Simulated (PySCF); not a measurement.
# CH5BN2 (SMILES B1NCN1) at HF/6-311+G(d,p)

What is the vertical ionisation energy of CH5BN2 at HF/6-311+G**? Input form: a Python script.

The results are computed with PySCF 2.14.0.

### Step 1. The molecule

The species is CH5BN2 (9 atoms), meant as a singlet with charge 0. As SMILES, `B1NCN1`. The shape is that of a PBE0-D4/def2-TZVP optimisation.

Bond lengths: B1–N2 1.430 Å, N2–C3 1.458 Å, B1–N4 1.430 Å, C3–N4 1.458 Å, B1–H5 1.191 Å, N2–H6 1.003 Å, C3–H7 1.097 Å, C3–H8 1.097 Å, N4–H9 1.003 Å. Some angles: B1–N2–C3 88.7°, N2–B1–N4 92.5°, N2–C3–N4 90.2°, B1–N4–C3 88.7°, B1–N2–H6 135.4°, C3–N2–H6 124.3°, N2–B1–H5 133.7°, N4–B1–H5 133.8°, N2–C3–H7 113.7°, N2–C3–H8 114.4°.

### Step 2. A single-point energy at HF/6-311+G(d,p)

Input file calc.py:

```python
from pyscf import gto

mol = gto.Mole()
mol.atom = [
    ('B', (-0.538100, 0.903800, -0.424200)),
    ('N', (0.763900, 0.350100, -0.630900)),
    ('C', (0.430100, -0.702400, 0.322000)),
    ('N', (-0.891500, -0.116200, 0.513500)),
    ('H', (-1.109600, 1.851900, -0.864600)),
    ('H', (1.686500, 0.722000, -0.761500)),
    ('H', (0.420000, -1.707100, -0.117100)),
    ('H', (1.046900, -0.704100, 1.228600)),
    ('H', (-1.719800, -0.644400, 0.717000)),
]
mol.basis = '6-311+g**'
mol.charge = 0
mol.spin = 0
mol.verbose = 3
mol.max_memory = 1860
mol.build()

calc0 = mol.RHF()
calc0.conv_tol = 1e-10
calc0.kernel()
if not calc0.converged:
    calc0 = calc0.newton().run(calc0.mo_coeff, calc0.mo_occ)

etot = calc0.e_tot
print('E(%s) = %.9f' % ('HF', etot))
```

Launch:

```sh
OMP_NUM_THREADS=1 python calc.py
```

Log:

```text
converged SCF energy = -174.429920244714
E(HF) = -174.429920245
```

It took 3.9 s on 1 thread of Arm Neoverse V1, shared host; peak memory 0.3 GiB.

### Step 3. The doublet cation, same level

Input file job.py:

```python
from pyscf import gto, scf

system = gto.M(
    atom='''
B     -1.016862     1.707934    -0.801622
N      1.443562     0.661593    -1.192228
C      0.812771    -1.327344     0.608492
N     -1.684691    -0.219586     0.970374
H     -2.096840     3.499584    -1.633857
H      3.187023     1.364382    -1.439026
H      0.793685    -3.225951    -0.221287
H      1.978354    -1.330556     2.321718
H     -3.249951    -1.217740     1.354934
''',
    spin=1,
    max_memory=1860,
    verbose=3,
    charge=1,
    unit='bohr',
    basis='6-311+g**',
)

mf = scf.UHF(system)
mf.conv_tol = 1e-10
mf.kernel()
if not mf.converged:
    mf = mf.newton().run(mf.mo_coeff, mf.mo_occ)

e_final = mf.e_tot
print('E = %.10f Eh' % e_final)
```

Launch:

```sh
OMP_NUM_THREADS=1 python job.py
```

Log:

```text
converged SCF energy = -174.125041521165  <S^2> = 0.91141239  2S+1 = 2.1553769
E = -174.1250415212 Eh
```

Run time: 8.4 s. Hardware: 1 thread of Arm Neoverse V1, shared host; peak memory 0.29 GiB.

### Step 4. Outcome

Level: HF/6-311+G**.

| quantity | value |
| --- | --- |
| singlet CH5BN2: total energy | -174.42992 Eh |
| singlet CH5BN2: dipole moment | 1.15 D |
| singlet CH5BN2: HOMO energy | -10.40 eV |
| singlet CH5BN2: LUMO energy | 1.59 eV |
| singlet CH5BN2: HOMO–LUMO gap | 11.99 eV |
| doublet cation: total energy | -174.12504 Eh |
| doublet cation: HOMO energy (highest over α and β) | -15.72 eV |
| doublet cation: LUMO energy (lowest over α and β) | -6.50 eV |
| doublet cation: ⟨S²⟩ | 0.911 |
| vertical ionisation energy (to the doublet cation) | 8.296 eV |

In words: Removing an electron at fixed nuclei costs 8.30 eV (800 kJ/mol). −ε(HOMO) before ionisation, 10.40 eV, is 2.10 eV above this ionisation energy. Mulliken charges (singlet CH5BN2) run from -0.46 on N2 to +0.36 on B1; in a basis this large or diffuse they mean little. ⟨S²⟩ (doublet cation) is 0.91 where a pure doublet has 0.75: the reference is spin-contaminated.
